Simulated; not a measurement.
# BeCd: the cost of one run

Method: DFT PBE, scalar-relativistic, plane waves, PAW.

**1. The structure to begin with**

Symmetry: P-6m2, No. 187, hexagonal system. The conventional cell has a = 3.246 Å, b = 3.246 Å, c = 4.865 Å, α = 90.00°, β = 90.00°, γ = 120.00°. Around Mg (site symmetry -6m2) lie 6 Cd at 3.07 Å and 6 Mg at 3.25 Å. Cd (site symmetry -6m2) is surrounded by 6 Mg at 3.07 Å and 6 Cd at 3.25 Å.

Coordinates:

```cif
data_structure
_symmetry_space_group_name_H-M 'P 1'
_symmetry_Int_Tables_number 1
_cell_length_a 3.2456
_cell_length_b 3.2456
_cell_length_c 4.8646
_cell_angle_alpha 90.000
_cell_angle_beta 90.000
_cell_angle_gamma 120.000
_cell_volume 44.38
loop_
_atom_site_label
_atom_site_type_symbol
_atom_site_fract_x
_atom_site_fract_y
_atom_site_fract_z
_atom_site_occupancy
Mg1 Mg 0.00000 0.00000 0.50000 1
Cd1 Cd 0.66667 0.33333 0.00000 1
```

It goes back to an entry of the Materials Project.

This cell was relaxed beforehand with the same method: volume 22.19 Å³/atom, gap on the mesh none (metal).

**2. Mg → Be: the starting cell**

BeCd starts from the relaxed positions of MgCd, with all lengths scaled by 0.891 from the atoms' radii.

**3. A first look at the start (BeCd)**

input.yaml reads:

```yaml
crystal:
  lattice:
    - [2.8918230476, 0.0, 0.0]
    - [-1.4459115238, 2.5043922225, 0.0]
    - [0.0, 0.0, 4.3343838128]
  atoms:
    - { symbol: Be, position: [0.0, 0.0, 0.5] }
    - { symbol: Cd, position: [0.6666666667, 0.3333333333, 0.0] }
basis:
  ecutwfc: 420
kpoints:
  mp_grid: { grid: [9, 9, 4] }
hamiltonian:
  xc: pbe
scf:
  occupations: { method: gaussian, width: 0.1 }
output:
  forces: true
  stress: true
  eigenvalues: true
```

Q: Estimate wall time and peak memory on 1 thread of an Arm CPU, shared host.

About 1.3 s, with a peak of 0.28 GiB.
